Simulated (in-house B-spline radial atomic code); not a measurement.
**Nd⁴⁹⁺: parity violation, electron EDM and field shifts**

How strongly does Nd⁴⁹⁺ (core [He] 2s2 2p6) respond to a weak charge, an electron EDM and a larger nucleus? Each constant is a sum over states, at Dirac-Hartree-Fock, with RPA, and on Brueckner orbitals.

The numbers are computed with an in-house B-spline radial atomic code, version 1 (Dirac-Hartree-Fock, RPA and Brueckner orbitals, sums over states, B-spline basis), except any that are marked as measured or tabulated.

## (1) The atom as given

```
element     : neodymium (Z = 60)
charge      : +49
closed core : [He] 2s2 2p6
nucleus     : mass number 142, rms radius 4.912 fm
```

## (2) The run and its levels

Settings:

```ini
basis_form = 2
Z = 60
core_configuration = [He] 2s2 2p6
rms_radius = 4.9123
mass_number = 142
speed_of_light = 137.035999084
box_radius = 1.4
lmax = 6
intervals = 54
virtual_cutoff = 7200.0
```

Run with:

```console
$ python run_mb.py task.json out
```

The settings stand in task.json.

From the run's result record (rounded, not every field):

```text
status: converged
levels_used [hartree]:
  3s1/2: [-158.2535, -158.2854]
  4s1/2: [-86.14792, -86.15875]
  5s1/2: [-54.02529, -54.0304]
  3p1/2: [-153.9556, -153.9968]
  4p1/2: [-84.37069, -84.3845]
  5p1/2: [-53.13248, -53.139]
  3p3/2: [-148.7456, -148.7827]
  4p3/2: [-82.24528, -82.25808]
  5p3/2: [-52.04839, -52.05452]
  3d3/2: [-143.3967, -143.4411]
  4d3/2: [-80.21601, -80.22863]
  5d3/2: [-51.06978, -51.07552]
  3d5/2: [-142.1867, -142.2274]
  4d5/2: [-79.69388, -79.7054]
  5d5/2: [-50.79713, -50.80238]
lowest_core_excitation [hartree]: 195.601
```

Wall time 7.9 s (1 thread of Arm Neoverse N1, shared host); peak memory 0.17 GiB.

Valence levels (eV):

```
state       DHF  Brueckner   shift
3s1/2  -4306.30   -4307.17  -0.867
4s1/2  -2344.20   -2344.50  -0.295
5s1/2  -1470.10   -1470.24  -0.139
3p1/2  -4189.34   -4190.47   -1.12
4p1/2  -2295.84   -2296.22  -0.376
5p1/2  -1445.81   -1445.99  -0.177
3p3/2  -4047.57   -4048.58   -1.01
4p3/2  -2238.01   -2238.36  -0.348
5p3/2  -1416.31   -1416.48  -0.167
```

## (3) Weak-charge mixing

From the result record:

```text
pnc:
  - ["4s1/2", "3s1/2", 0.0045434, 0.0045831, 0.0045903]
  - ["3d3/2", "3s1/2", 0.021971, 0.022325, 0.02239]
  - ["4p1/2", "3p1/2", 0.0045381, 0.0046137, 0.0046306]
  - ["3p3/2", "3p1/2", 0.026494, 0.026873, 0.026953]
  - ["5s1/2", "3s1/2", 0.0019972, 0.0020017, 0.0020042]
```

Size of E1 per unit weak charge (10⁻¹¹ e bohr):

```
pair of states       DHF       RPA  Brueckner + RPA
 4s1/2 – 3s1/2  0.004543  0.004583         0.004590
 3d3/2 – 3s1/2   0.02197   0.02233          0.02239
 4p1/2 – 3p1/2  0.004538  0.004614         0.004631
 3p3/2 – 3p1/2   0.02649   0.02687          0.02695
 5s1/2 – 3s1/2  0.001997  0.002002         0.002004
```

## (4) Electron EDM and scalar-pseudoscalar coupling

From the result record:

```text
edm:
  - ["3s1/2", 73.266, 74.422, 74.649, -0.35614, -0.36171, -0.36281]
  - ["4s1/2", 139.16, 141.95, 142.27, -0.6782, -0.69157, -0.69314]
  - ["3p1/2", -75.604, -76.787, -77.015, 0.36752, 0.37321, 0.37431]
  - ["4p1/2", -142.3, -145.15, -145.47, 0.69352, 0.70718, 0.70875]
```

Enhancement factor of the electron EDM:

```
state     DHF     RPA  Brueckner + RPA
3s1/2   73.27   74.42            74.65
4s1/2   139.2   141.9            142.3
3p1/2  -75.60  -76.79           -77.02
4p1/2  -142.3  -145.2           -145.5
```

## (5) Response to the nuclear radius

In the record:

```text
field_shift [state, GHz/fm^2 (three levels)]:
  - ["3s1/2", 1887.8, 1866.6, 1868.5]
  - ["4s1/2", 764.85, 755.16, 755.69]
  - ["3p1/2", 80.185, 10.279, 10.306]
  - ["4p1/2", 34.171, 7.1533, 7.1656]
  - ["3p3/2", 0.0035616, -58.67, -58.72]
  - ["4p3/2", 0.0015495, -23.145, -23.156]
  - ["3d3/2", 1.1238e-05, -37.622, -37.648]
  - ["4d3/2", 6.5988e-06, -13.735, -13.738]
  - ["3d5/2", 5.5607e-07, -34.859, -34.881]
  - ["4d5/2", 3.1794e-07, -12.841, -12.843]
```

Field-shift constants (GHz/fm²):

```
state        DHF     RPA  Brueckner + RPA
3s1/2       1888    1867             1868
4s1/2      764.9   755.2            755.7
3p1/2      80.19   10.28            10.31
4p1/2      34.17   7.153            7.166
3p3/2   0.003562  -58.67           -58.72
4p3/2   0.001550  -23.14           -23.16
3d3/2  1.124e-05  -37.62           -37.65
4d3/2  6.599e-06  -13.73           -13.74
```

## (6) What came out

| quantity | value |
| --- | --- |
| E1 (4s1/2 – 3s1/2) per unit weak charge | 0.004590 × 10⁻¹¹ e bohr |
| EDM enhancement, 3s1/2 | 74.65 |
| atomic EDM per C_SP and nucleon, 3s1/2 | -0.3628 × 10⁻²⁰ e cm |
| field shift, 3s1/2 | 1868 GHz/fm² |

What this shows: The 4s1/2 – 3s1/2 amplitude changes by +0.87 % from DHF to RPA and by +0.16 % more on Brueckner orbitals. The EDM enhancement of 3s1/2 is 74.6, so in that state the EDM exceeds the electron's own. These effects come from s and p1/2 electrons at the nucleus and grow steeply with Z. 3p3/2 has no density at the nucleus, so its DHF field shift is near zero; the RPA value, -58.7 GHz/fm², comes from the core's response and has the opposite sign to that of the s states. Breit, QED, the neutron skin and higher orders are left out.
